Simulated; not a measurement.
# Zr2AlN: one candidate of a structure search, part 3 of 3

Aim: relax a trial structure of Zr2AlN and see where it ends.

DFT PBE, scalar-relativistic, plane waves, PAW. The steps go on from the part before.

## 5. Final relaxation

The end of the coarse run is made exact in the group found at a tolerance of 0.06 Å and reduced to its primitive cell.

input.yaml

```yaml
crystal:
  lattice:
    - [0.0, 2.1751385376, 6.8727144409]
    - [2.1465032223, 0.0, 6.8727144409]
    - [2.1465032223, 2.1751385376, 0.0]
  atoms:
    - { symbol: Zr, position: [0.3407999772, 0.3407999772, 0.6592000228] }
    - { symbol: Zr, position: [0.6592000228, 0.6592000228, 0.3407999772] }
    - { symbol: Al, position: [0.0, 0.0, 0.0] }
    - { symbol: "N", position: [0.5, 0.5, 0.5] }
basis:
  ecutwfc: 420
kpoints:
  mp_grid: { grid: [16, 16, 16] }
hamiltonian:
  xc: pbe
scf:
  occupations: { method: gaussian, width: 0.1 }
output:
  forces: true
  stress: true
  eigenvalues: true
  write_density: true
  write_potential: true
  elf: true
  volumetric_format: npy
relax:
  adjacent_minimum: "off"
  f_tol: 0.01
  max_steps: 80
  cell: { stress_tol: 0.05 }
```

Started as:

```
$ dft run input.yaml --threads 1 --pin off --max-ram 2560MiB --backend cpu --events-out ev --progress --plain --runs-dir out
```

Output:

```text
Warning: RAYON_NUM_THREADS=1 ignored (pool sized by the plan → 1); use --threads N
basis.fft_grid_basis auto: the FFT boxes are laid along the combinations [[1, -1, 0], [0, 1, 0], [0, 0, 1]] of the cell's own vectors, 3.056, 7.200 and 3.056 Å long. The dense box has 24×50×24 points. Along the cell's own vectors, as sized, it would have 50×50×24, 2.08 times as many. basis.fft_grid_basis: typed keeps the cell's own vectors: state it where this run's energies or levels are differenced outside the engine with another run's, or held beside a run that keeps those vectors. Those combinations have planes normal to reciprocal vector 3, as the cell's own vectors have. Each planar average written beside output.write_density, output.write_potential has a row for each plane of the box: 24. The volumetric files lie along those combinations, not along the cell's own vectors: a cube or XSF file states them, and fields.json those of NumPy files.
Engine: dft, aarch64-unknown-linux-gnu
Pseudopotentials: kind: paw
Pseudopotential: Zr, paw, valence charge 12, recommended cutoff 420 eV (normal), Zr.paw
Pseudopotential: Al, paw, valence charge 3, recommended cutoff 420 eV (normal), Al.paw
Pseudopotential: N, paw, valence charge 5, recommended cutoff 420 eV (normal), N.paw
Functional definition: PBE
  parameter kappa = 0.804
  parameter beta = 0.06672455060314922
  exchange = pbe_x(kappa = kappa, mu = beta*pi^2/3)
  correlation = pbe_c(beta = beta)
Crystal: 4 atoms, lattice volume = 64.177 Å³
Basis set: ecut = 420 eV, 1247 PW (Γ), FFT grids on a1−a2, a2, a3, exchange–correlation on 48×100×48 points (8 copies of the dense FFT grid, shifted against one another)
Bands: 20, of which v1, the nominal top of the filled ones, is band 16 counted from 1 (15 counted from 0)
Symmetry: 8 space group operations
Space group: Fmmm (ITA 69), of the structure as read, at distance tolerance 4.0e-5 Å
k-points: 621 of 4096
Non-local potential: Zr, projectors of the file, l = 0: 3, l = 1: 2, l = 2: 2, l = 3: 2
Non-local potential: Al, projectors of the file, l = 0: 2, l = 1: 2, l = 2: 1
Non-local potential: N, projectors of the file, l = 0: 2, l = 1: 2, l = 2: 1
PAW form: soft (Blöchl's): semilocal exchange-correlation on the pseudo side does not see the compensation charge
PAW one-centre angular grid: Zr, 590 points (default); XC on 64 Gauss nodes
PAW one-centre angular grid: Al, 110 points (default); XC on 64 Gauss nodes
PAW one-centre angular grid: N, 110 points (default); XC on 64 Gauss nodes
Initial density: superposition of atomic densities (neutral atoms: chi_scale 0, normalization atom), corrected by the library's trained network
Initial wavefunctions: pseudopotential atomic-orbital guess
Functional: x = pbe(κ = 0.804, μ = 0.2195149727645171), c = pbe(β = 0.06672455060314922)
SCF iter   1: F=—  HF=-9291.209059 eV  |F-HF|=—  |Δ(HF+E_count)|=         —  Δρ=8.77e-3  dr2=1.31e-1  ethr=1.77e-3  ⟨swp⟩=4.8  Hψ=55003  notcnv=0
preconditioner: auto → Kerker (q_TF=auto, 2.430 Å⁻¹)  [metal: Δε(μ)=0.000 eV  Ē_g=6.340 eV  σ=0.100 eV  W_gap=0.00  n_scr=12 (ndim 8)  ℏωp=18.5 eV  f_vac=0.000  D(μ)=2.37/eV (n_scr^D=20)]
SCF iter   2: F=—  HF=-9291.196120 eV  |F-HF|=—  |Δ(HF+E_count)|=   1.29e-2  Δρ=4.88e-3  dr2=3.61e-2  ethr=4.08e-4  ⟨swp⟩=1.0  Hψ=17388  notcnv=0
SCF iter   3: F=—  HF=-9291.191280 eV  |F-HF|=—  |Δ(HF+E_count)|=   4.84e-3  Δρ=2.08e-3  dr2=4.85e-3  ethr=1.13e-4  ⟨swp⟩=2.0  Hψ=16223  notcnv=0
SCF iter   4: F=—  HF=-9291.190585 eV  |F-HF|=—  |Δ(HF+E_count)|=   6.95e-4  Δρ=4.76e-4  dr2=1.17e-4  ethr=1.52e-5  ⟨swp⟩=2.0  Hψ=16207  notcnv=0
SCF iter   5: F=—  HF=-9291.190563 eV  |F-HF|=—  |Δ(HF+E_count)|=   2.20e-5  Δρ=8.47e-5  dr2=5.57e-6  ethr=3.64e-7  ⟨swp⟩=2.1  Hψ=21319  notcnv=0
SCF iter   6: F=—  HF=-9291.190550 eV  |F-HF|=—  |Δ(HF+E_count)|=   1.32e-5  Δρ=1.42e-5  dr2=1.37e-7  ethr=1.74e-8  ⟨swp⟩=2.3  Hψ=18406  notcnv=0
SCF iter   7: F=-9291.190550 eV  HF=-9291.190550 eV  |F-HF|=4.09e-9  |Δ(HF+E_count)|=   7.47e-9  Δρ=2.63e-6  dr2=6.50e-9  ethr=3.13e-10  ⟨swp⟩=7.4  Hψ=71352  notcnv=0
SCF 1 converged in 7 iterations: F = -9291.190550 eV  dr2 = 6.50e-9
relax step   1: F+E_penalty+E_count = -9291.19055003 eV  Δ(F+E_penalty+E_count) = +0.000e0 eV  max|allowed force component| = 1.171e-2 eV/Å  Δτ_max = 0.0000 Å  P = -0.071 GPa  Ω = 64.177 Å³  (7 SCF iters, dr2 threshold 1.00e-7 eV, accepted)
Crystal: 4 atoms, lattice volume = 64.139 Å³
Basis set: ecut = 420 eV, 1239 PW (Γ), FFT grids on a1−a2, a2, a3, exchange–correlation on 48×100×48 points (8 copies of the dense FFT grid, shifted against one another)
Initial density: handed on by an earlier stage of this run
Initial wavefunctions: those handed on with the density
iter 1 solved again at ethr=4.68e-8 eV; its pass at ethr=3.10e-3 eV (dr2=1.50e-5 eV) is discarded
SCF iter   1: F=—  HF=-9291.190763 eV  |F-HF|=—  |Δ(HF+E_count)|=         —  Δρ=1.59e-4  dr2=1.85e-5  ethr=4.68e-8  ⟨swp⟩=2.0  Hψ=73317  notcnv=0
preconditioner: auto → Kerker (q_TF=auto, 2.430 Å⁻¹)  [metal: Δε(μ)=0.005 eV  Ē_g=6.399 eV  σ=0.100 eV  W_gap=0.03  n_scr=12 (ndim 8)  ℏωp=18.5 eV  f_vac=0.000  D(μ)=2.51/eV (n_scr^D=20)]
SCF iter   2: F=—  HF=-9291.190748 eV  |F-HF|=—  |Δ(HF+E_count)|=   1.50e-5  Δρ=9.17e-5  dr2=6.54e-6  ethr=4.68e-8  ⟨swp⟩=1.0  Hψ=12420  notcnv=0
SCF iter   3: F=—  HF=-9291.190746 eV  |F-HF|=—  |Δ(HF+E_count)|=   1.51e-6  Δρ=1.74e-5  dr2=4.74e-7  ethr=2.04e-8  ⟨swp⟩=2.2  Hψ=16123  notcnv=0
SCF iter   4: F=-9291.190746 eV  HF=-9291.190746 eV  |F-HF|=2.44e-8  |Δ(HF+E_count)|=   7.25e-8  Δρ=8.13e-6  dr2=4.33e-8  ethr=7.97e-10  ⟨swp⟩=7.8  Hψ=71615  notcnv=0
SCF 2 converged in 4 iterations: F = -9291.190746 eV  dr2 = 4.33e-8
relax step   2: F+E_penalty+E_count = -9291.19074602 eV  Δ(F+E_penalty+E_count) = -1.960e-4 eV  max|allowed force component| = 6.722e-3 eV/Å  Δτ_max = 0.0002 Å  P = -0.048 GPa  Ω = 64.139 Å³  energy of the carried Pulay correction = +3.741e-5 eV  (4 SCF iters, dr2 threshold 2.55e-7 eV, accepted)
Crystal: 4 atoms, lattice volume = 64.103 Å³
iter 1 solved again at ethr=2.64e-6 eV; its pass at ethr=3.10e-3 eV (dr2=8.45e-4 eV) is discarded
SCF iter   1: F=—  HF=-9291.191207 eV  |F-HF|=—  |Δ(HF+E_count)|=         —  Δρ=7.68e-4  dr2=8.61e-4  ethr=2.64e-6  ⟨swp⟩=2.0  Hψ=74277  notcnv=0
preconditioner: auto → Kerker (q_TF=auto, 2.430 Å⁻¹)  [metal: Δε(μ)=0.001 eV  Ē_g=6.408 eV  σ=0.100 eV  W_gap=0.01  n_scr=12 (ndim 8)  ℏωp=18.6 eV  f_vac=0.000  D(μ)=2.60/eV (n_scr^D=20)]
SCF iter   2: F=—  HF=-9291.191114 eV  |F-HF|=—  |Δ(HF+E_count)|=   9.28e-5  Δρ=4.17e-4  dr2=2.22e-4  ethr=2.64e-6  ⟨swp⟩=1.0  Hψ=12420  notcnv=0
SCF iter   3: F=—  HF=-9291.191078 eV  |F-HF|=—  |Δ(HF+E_count)|=   3.59e-5  Δρ=2.05e-4  dr2=4.84e-5  ethr=6.95e-7  ⟨swp⟩=2.1  Hψ=16107  notcnv=0
SCF iter   4: F=—  HF=-9291.191061 eV  |F-HF|=—  |Δ(HF+E_count)|=   1.76e-5  Δρ=3.93e-5  dr2=1.02e-6  ethr=1.51e-7  ⟨swp⟩=2.0  Hψ=16355  notcnv=0
SCF iter   5: F=-9291.191060 eV  HF=-9291.191061 eV  |F-HF|=8.80e-8  |Δ(HF+E_count)|=   1.31e-7  Δρ=1.01e-5  dr2=1.21e-7  ethr=4.81e-10  ⟨swp⟩=9.0  Hψ=86675  notcnv=0
SCF 3 converged in 5 iterations: F = -9291.191060 eV  dr2 = 1.21e-7
relax step   3: F+E_penalty+E_count = -9291.19106044 eV  Δ(F+E_penalty+E_count) = -3.144e-4 eV  max|allowed force component| = 2.267e-3 eV/Å  Δτ_max = 0.0028 Å  P = -0.088 GPa  Ω = 64.103 Å³  energy of the carried Pulay correction = +7.381e-5 eV  (5 SCF iters, dr2 threshold 1.54e-7 eV, accepted)
Crystal: 4 atoms, lattice volume = 63.787 Å³
Basis set: ecut = 420 eV, 1235 PW (Γ), FFT grids on a1−a2, a2, a3, exchange–correlation on 48×100×48 points (8 copies of the dense FFT grid, shifted against one another)
iter 1 solved again at ethr=3.65e-5 eV; its pass at ethr=3.10e-3 eV (dr2=1.17e-2 eV) is discarded
SCF iter   1: F=—  HF=-9291.192597 eV  |F-HF|=—  |Δ(HF+E_count)|=         —  Δρ=1.63e-3  dr2=1.16e-2  ethr=3.65e-5  ⟨swp⟩=1.0  Hψ=63901  notcnv=0
preconditioner: auto → Kerker (q_TF=auto, 2.432 Å⁻¹)  [metal: Δε(μ)=0.006 eV  Ē_g=6.397 eV  σ=0.100 eV  W_gap=0.03  n_scr=12 (ndim 8)  ℏωp=18.6 eV  f_vac=0.000  D(μ)=2.45/eV (n_scr^D=20)]
SCF iter   2: F=—  HF=-9291.191556 eV  |F-HF|=—  |Δ(HF+E_count)|=   1.04e-3  Δρ=8.60e-4  dr2=3.35e-3  ethr=3.62e-5  ⟨swp⟩=1.0  Hψ=12420  notcnv=0
SCF iter   3: F=—  HF=-9291.191072 eV  |F-HF|=—  |Δ(HF+E_count)|=   4.83e-4  Δρ=4.55e-4  dr2=4.29e-4  ethr=1.05e-5  ⟨swp⟩=2.4  Hψ=15987  notcnv=0
SCF iter   4: F=—  HF=-9291.191015 eV  |F-HF|=—  |Δ(HF+E_count)|=   5.72e-5  Δρ=1.03e-4  dr2=9.39e-6  ethr=1.34e-6  ⟨swp⟩=2.0  Hψ=15660  notcnv=0
SCF iter   5: F=—  HF=-9291.191001 eV  |F-HF|=—  |Δ(HF+E_count)|=   1.42e-5  Δρ=2.05e-5  dr2=3.99e-7  ethr=2.93e-8  ⟨swp⟩=2.1  Hψ=16775  notcnv=0
SCF iter   6: F=-9291.191001 eV  HF=-9291.191001 eV  |F-HF|=6.66e-9  |Δ(HF+E_count)|=   1.05e-7  Δρ=3.83e-6  dr2=1.28e-8  ethr=2.17e-10  ⟨swp⟩=8.5  Hψ=81429  notcnv=0
SCF 4 converged in 6 iterations: F = -9291.191001 eV  dr2 = 1.28e-8
relax step   4: F+E_penalty+E_count = -9291.19100097 eV  Δ(F+E_penalty+E_count) = +5.947e-5 eV  max|allowed force component| = 2.181e-2 eV/Å  Δτ_max = 0.0065 Å  P = +0.432 GPa  Ω = 63.787 Å³  energy of the carried Pulay correction = +3.901e-4 eV  (6 SCF iters, dr2 threshold 6.93e-8 eV, rejected (line search))
Crystal: 4 atoms, lattice volume = 64.072 Å³
iter 1 solved again at ethr=2.44e-5 eV; its pass at ethr=3.10e-3 eV (dr2=7.80e-3 eV) is discarded
SCF iter   1: F=—  HF=-9291.192251 eV  |F-HF|=—  |Δ(HF+E_count)|=         —  Δρ=1.29e-3  dr2=7.72e-3  ethr=2.44e-5  ⟨swp⟩=1.0  Hψ=63103  notcnv=0
preconditioner: auto → Kerker (q_TF=auto, 2.430 Å⁻¹)  [metal: Δε(μ)=0.001 eV  Ē_g=6.421 eV  σ=0.100 eV  W_gap=0.00  n_scr=12 (ndim 8)  ℏωp=18.6 eV  f_vac=0.000  D(μ)=2.58/eV (n_scr^D=20)]
SCF iter   2: F=—  HF=-9291.191552 eV  |F-HF|=—  |Δ(HF+E_count)|=   6.99e-4  Δρ=6.76e-4  dr2=2.22e-3  ethr=2.41e-5  ⟨swp⟩=1.0  Hψ=12420  notcnv=0
SCF iter   3: F=—  HF=-9291.191232 eV  |F-HF|=—  |Δ(HF+E_count)|=   3.19e-4  Δρ=3.67e-4  dr2=2.89e-4  ethr=6.95e-6  ⟨swp⟩=2.4  Hψ=16062  notcnv=0
SCF iter   4: F=—  HF=-9291.191193 eV  |F-HF|=—  |Δ(HF+E_count)|=   3.98e-5  Δρ=8.37e-5  dr2=6.62e-6  ethr=9.04e-7  ⟨swp⟩=2.1  Hψ=15686  notcnv=0
SCF iter   5: F=—  HF=-9291.191181 eV  |F-HF|=—  |Δ(HF+E_count)|=   1.17e-5  Δρ=1.73e-5  dr2=2.47e-7  ethr=2.07e-8  ⟨swp⟩=2.1  Hψ=17003  notcnv=0
SCF iter   6: F=—  HF=-9291.191181 eV  |F-HF|=—  |Δ(HF+E_count)|=   2.40e-7  Δρ=3.23e-6  dr2=8.27e-9  ethr=7.71e-10  ⟨swp⟩=2.0  Hψ=16901  notcnv=0
SCF iter   7: F=—  HF=-9291.191181 eV  |F-HF|=—  |Δ(HF+E_count)|=   1.51e-9  Δρ=6.95e-7  dr2=2.06e-10  ethr=2.58e-11  ⟨swp⟩=2.0  Hψ=16573  notcnv=0
SCF iter   8: F=-9291.191181 eV  HF=-9291.191181 eV  |F-HF|=3.64e-12  |Δ(HF+E_count)|=  9.09e-12  Δρ=9.53e-8  dr2=3.68e-12  ethr=1.00e-12  ⟨swp⟩=5.4  Hψ=55603  notcnv=0
SCF 5 converged in 8 iterations: F = -9291.191181 eV  dr2 = 3.68e-12
relax step   5: F+E_penalty+E_count = -9291.19118076 eV  Δ(F+E_penalty+E_count) = -1.203e-4 eV  max|allowed force component| = 2.396e-4 eV/Å  Δτ_max = 0.0015 Å  P = -0.020 GPa  Ω = 64.072 Å³  energy of the carried Pulay correction = +1.049e-4 eV  (8 SCF iters, accepted)
Initial wavefunctions: pseudopotential atomic-orbital guess (no wavefunctions were taken with the density)
iter 1 solved again at ethr=1.40e-7 eV; its pass at ethr=3.10e-3 eV (dr2=4.47e-5 eV) is discarded
SCF iter   1: F=—  HF=-9291.191120 eV  |F-HF|=—  |Δ(HF+E_count)|=         —  Δρ=2.27e-5  dr2=2.94e-8  ethr=1.40e-7  ⟨swp⟩=2.9  Hψ=85787  notcnv=0
preconditioner: auto → Kerker (q_TF=auto, 2.430 Å⁻¹)  [metal: Δε(μ)=0.002 eV  Ē_g=6.404 eV  σ=0.100 eV  W_gap=0.01  n_scr=12 (ndim 8)  ℏωp=18.6 eV  f_vac=0.000  D(μ)=2.55/eV (n_scr^D=20)]
SCF iter   2: F=—  HF=-9291.191109 eV  |F-HF|=—  |Δ(HF+E_count)|=   1.12e-5  Δρ=1.17e-5  dr2=7.82e-9  ethr=9.18e-11  ⟨swp⟩=2.6  Hψ=22930  notcnv=0
SCF iter   3: F=—  HF=-9291.191109 eV  |F-HF|=—  |Δ(HF+E_count)|=   6.26e-8  Δρ=1.83e-6  dr2=7.88e-10  ethr=2.45e-11  ⟨swp⟩=2.1  Hψ=16988  notcnv=0
SCF iter   4: F=—  HF=-9291.191109 eV  |F-HF|=—  |Δ(HF+E_count)|=  9.28e-10  Δρ=5.86e-7  dr2=5.59e-11  ethr=2.46e-12  ⟨swp⟩=2.0  Hψ=16565  notcnv=0
SCF iter   5: F=-9291.191109 eV  HF=-9291.191109 eV  |F-HF|=1.46e-11  |Δ(HF+E_count)|=  6.55e-11  Δρ=3.23e-7  dr2=1.89e-11  ethr=1.00e-12  ⟨swp⟩=5.0  Hψ=49473  notcnv=0
SCF 6 converged in 5 iterations: F = -9291.191109 eV  dr2 = 1.89e-11
relax step   6: F+E_penalty+E_count = -9291.19110894 eV  Δ(F+E_penalty+E_count) = +7.183e-5 eV  max|allowed force component| = 2.865e-4 eV/Å  Δτ_max = 0.0000 Å  P = -0.023 GPa  Ω = 64.072 Å³  stress off target by 4.47e-2 GPa  SCF on the basis re-selected at this cell (its energy is not comparable with the rows above)  (5 SCF iters)
basis re-selected at this cell: Δ(F+E_penalty+E_count) = +7.183e-5 eV, ΔP = -0.002 GPa vs the last step (what re-selecting the basis moved, of the pressure what is left beyond the Pulay correction that the steps carried, after the strain that the cell walked since its last selection, with what the two solves' SCF thresholds leave and, on support functions, any second-order correction that the steps lacked; it is no measure of the basis error at this ecutwfc). This SCF's stress stands 4.47e-2 GPa from its target on what of the cell is left free (relax.cell.stress_tol is 5.00e-2 GPa) and its largest allowed force component is 2.86e-4 eV/Å (relax.f_tol is 1.00e-2 eV/Å): within both
SCF converged after 5 iterations
Free energy (F): -9291.191109 eV
Harris-Foulkes:  -9291.191109 eV  (|F-HF|=1.46e-11)
Internal energy: -9291.178339 eV  (E = F + TS)
E sigma→0 (E₀):  -9291.184724 eV
Entropy (-TS):   -0.012770 eV (-3.193 meV/atom)
Fermi energy:    13.430783 eV
--- Per-component energies (eV) ---
  E_band       = -158.910116
  E_kinetic    = 823.970395
  E_local      = -1511.279724  (includes V_loc(G=0)·N_el)
  E_nonlocal   = 215.029635
  E_hartree    = 493.259124
  E_xc         = -425.133588
  E_vxc        = -490.011331  (∫ρ·V_xc dr)
  E_paw        = -6502.287105  (= ΣΔE_a)
  E_vpaw       = -183.137446  (= ΣTr[D̂ρ^β])
  E_aug_tail   = 0.000141  (compensation charges beyond the density's cutoff)
  E_ewald      = -2384.737216
  E_smearing   = -0.012770  (= −TS)
  E_closure    = -0.000000  (closes the sum)
  Σ components = -9291.191109   (vs F -9291.191109, Δ=0.00e0)
--- Forces (eV/Å), atoms counted from 1 ---
  atom   1  Zr     0.00000000     0.00000000     0.00028648
  atom   2  Zr     0.00000000     0.00000000    -0.00028648
  atom   3  Al     0.00000000     0.00000000    -0.00000000
  atom   4  N      0.00000000     0.00000000    -0.00000000
  max |Σ_I F_I| component: 5.36e-29 eV/Å
--- Stress (GPa, compression-positive) ---
        0.010971       0.000000       0.000000
        0.000000      -0.044690       0.000000
        0.000000       0.000000      -0.033816
  P = ⅓ Tr σ = -0.0225 GPa (-0.225 kbar)
--- Band table (eV; the first three rows and the last of 621) ---
  k-point 0: bands = ["-35.1041", "-35.0400", "-13.5070", "-13.0390", "-12.7808", "-12.7781", "-12.6835", "-12.6821", "-2.9006", "7.7345", "8.6691", "9.6559", "9.6826", "10.1325", "11.9049", "12.5051", "12.6568", "15.6813", "15.6993", "16.2993"]
  k-point 1: bands = ["-35.1003", "-35.0374", "-13.4992", "-13.0436", "-12.8069", "-12.7757", "-12.7159", "-12.6809", "-2.8680", "7.7569", "8.6070", "9.5203", "9.6867", "10.1982", "11.9701", "12.6601", "12.7820", "15.4560", "15.7220", "16.3325"]
  k-point 2: bands = ["-35.0894", "-35.0300", "-13.4772", "-13.0634", "-12.8776", "-12.8086", "-12.7651", "-12.6756", "-2.7730", "7.8253", "8.1640", "9.5276", "9.7348", "10.3839", "12.1628", "12.8820", "13.1679", "14.9225", "15.8103", "16.4499"]
  k-point 620: bands = ["-35.1033", "-35.0409", "-13.4299", "-13.1255", "-12.7827", "-12.7800", "-12.6815", "-12.6801", "-2.8492", "6.9789", "9.2379", "9.6246", "9.6514", "10.2550", "11.7893", "12.8413", "13.9725", "14.3049", "16.4852", "16.5011"]
--- Relaxed structure (5 steps of the walk, 4 accepted, 1 SCFs on fresh bases) ---
  F+E_penalty+E_count = -9291.19110894 eV   max|allowed force component| = 2.865e-4 eV/Å   (the final SCF, on the basis selected at the relaxed cell)
  cell:  # Å, volume = 64.0716 Å³
    - [0.0, 2.15922563302525, 6.88940107342267]
    - [2.1535545906241955, 0.0, 6.88940107342267]
    - [2.1535545906241955, 2.15922563302525, 0.0]
  atoms:
    - { symbol: Zr, position: [0.3409078679279537, 0.3409078679279537, 0.6590921320720465] }
    - { symbol: Zr, position: [0.6590921320720463, 0.6590921320720463, 0.3409078679279539] }
    - { symbol: Al, position: [-8.873695062808881e-21, -8.873695062808881e-21, 8.873695062808881e-21] }
    - { symbol: N, position: [0.5000000000000001, 0.5000000000000001, 0.5000000000000001] }
```

Wall time 3.9 min (1 thread of Arm Neoverse V2, shared host); peak memory 0.91 GiB.

The steps of the relaxation:

```
step  energy from step 1 (eV/cell)  largest force component (eV/Å)  pressure (GPa)  volume (Å³)
   1                        0.0000                          0.0117           -0.07        64.18
   2                       -0.0002                          0.0067           -0.05        64.14
   3                       -0.0005                          0.0023           -0.09        64.10
   4                       -0.0005                          0.0218            0.43        63.79
   5                       -0.0006                          0.0002           -0.02        64.07
   6                       -0.0006                          0.0003           -0.02        64.07
```

Step 1 is the start. Step 6 repeats the geometry before it on a plane-wave basis chosen anew for that cell, so its energy need not be comparable with the rows above. Step 4 was tried and not accepted.

Lengths and angles in the start's conventional setting:

|  | before | after | change |
| --- | --- | --- | --- |
| a (Å) | 4.293 | 4.307 | +0.3 % |
| b (Å) | 4.350 | 4.318 | -0.7 % |
| c (Å) | 13.745 | 13.779 | +0.2 % |
| volume (Å³/atom) | 16.04 | 16.02 | -0.2 % |
| shortest distance (Å) | 2.147 | 2.154 | +0.3 % |
| space group (0.01 Å) | Fmmm | Fmmm | same |

Forces and stress were held to the start's 8 operations: a distortion of lower symmetry was not tested.

The maps below are laid out on this run's own conventional cell (a, b, c = 4.307, 4.318, 13.779 Å).

Density in a lattice plane of the grid's cell (edges 4.31 and 13.78 Å, at 0.000 of the third edge), which holds Zr and Al and N.

Values in e/Å³, 12 rows by 6 columns:
```
0.23 0.19 0.27 0.64 0.27 0.19
0.14 0.17 2.03 3.01 2.03 0.17
0.19 0.17 0.17 0.19 0.17 0.17
3.01 2.03 0.17 0.14 0.17 2.03
0.64 0.27 0.19 0.23 0.19 0.27
3.52 1.13 0.19 0.05 0.19 1.13
0.64 0.27 0.19 0.23 0.19 0.27
3.01 2.03 0.17 0.14 0.17 2.03
0.19 0.17 0.17 0.19 0.17 0.17
0.14 0.17 2.03 3.01 2.03 0.17
0.23 0.19 0.27 0.64 0.27 0.19
0.05 0.19 1.13 3.52 1.13 0.19
```
Columns run along the first of these edges and rows up along the second, over one cell in 6 and 12 even steps from the bottom left corner. Atoms in the plane (fractional): Zr at (0.00, 0.34), Zr at (0.50, 0.84), Zr at (0.00, 0.66), Zr at (0.50, 0.16), Al at (0.00, 0.00), Al at (0.50, 0.50), N at (0.00, 0.50), N at (0.50, 0.00).

ELF in the same plane.

Values, 12 rows by 6 columns:
```
0.87 0.54 0.12 0.22 0.12 0.54
0.59 0.20 0.71 0.04 0.71 0.20
0.08 0.19 0.19 0.08 0.19 0.19
0.04 0.71 0.20 0.59 0.20 0.71
0.22 0.12 0.54 0.87 0.54 0.12
0.01 0.80 0.29 0.12 0.29 0.80
0.22 0.12 0.54 0.87 0.54 0.12
0.04 0.71 0.20 0.59 0.20 0.71
0.08 0.19 0.19 0.08 0.19 0.19
0.59 0.20 0.71 0.04 0.71 0.20
0.87 0.54 0.12 0.22 0.12 0.54
0.12 0.29 0.80 0.01 0.80 0.29
```
Columns run along the first of these edges and rows up along the second, over one cell in 6 and 12 even steps from the bottom left corner. Atoms in the plane (fractional): Zr at (0.00, 0.34), Zr at (0.50, 0.84), Zr at (0.00, 0.66), Zr at (0.50, 0.16), Al at (0.00, 0.00), Al at (0.50, 0.50), N at (0.00, 0.50), N at (0.50, 0.00).

Both are smooth fields of the valence electrons: close to the nuclei they are not physical.

Outside the cores ELF peaks at 0.87 beside Al, off the lines to its neighbours, 1.1 Å from Al; 0.84 in the shell around N, 0.6 Å from N; 0.78 between the atoms, 1.9 Å from Zr.

## 6. Outcome

The summary covers parts 1 to 3. Changes of volume or cell count from the first structure of part 1.

| quantity | value |
| --- | --- |
| symmetry at the end (tolerance 0.05 Å) | space group I4/mmm (No. 139) |
| conventional cell | a = 3.050 Å, b = 3.050 Å, c = 13.779 Å, α = 90.00°, β = 90.00°, γ = 90.00° |
| volume | 16.02 Å³/atom |
| energy over the elements (uncorrected; H, N, O, F and Cl as molecules) | -0.50 eV/atom |
| gap on the mesh | none (metal) |

What this shows: The symmetry goes from space group C2 (No. 5) to space group I4/mmm (No. 139) (read at 0.05 Å; 0.001 Å gives Fmmm (No. 69)), and the volume per atom grows by 3.5 % from the first guess. It lies below the elements, which doesn't yet make it stable: competing phases were not computed in this session. No finished test with a distortion of lower symmetry is shown, so the end may be a saddle point. Other magnetic orders were not searched.
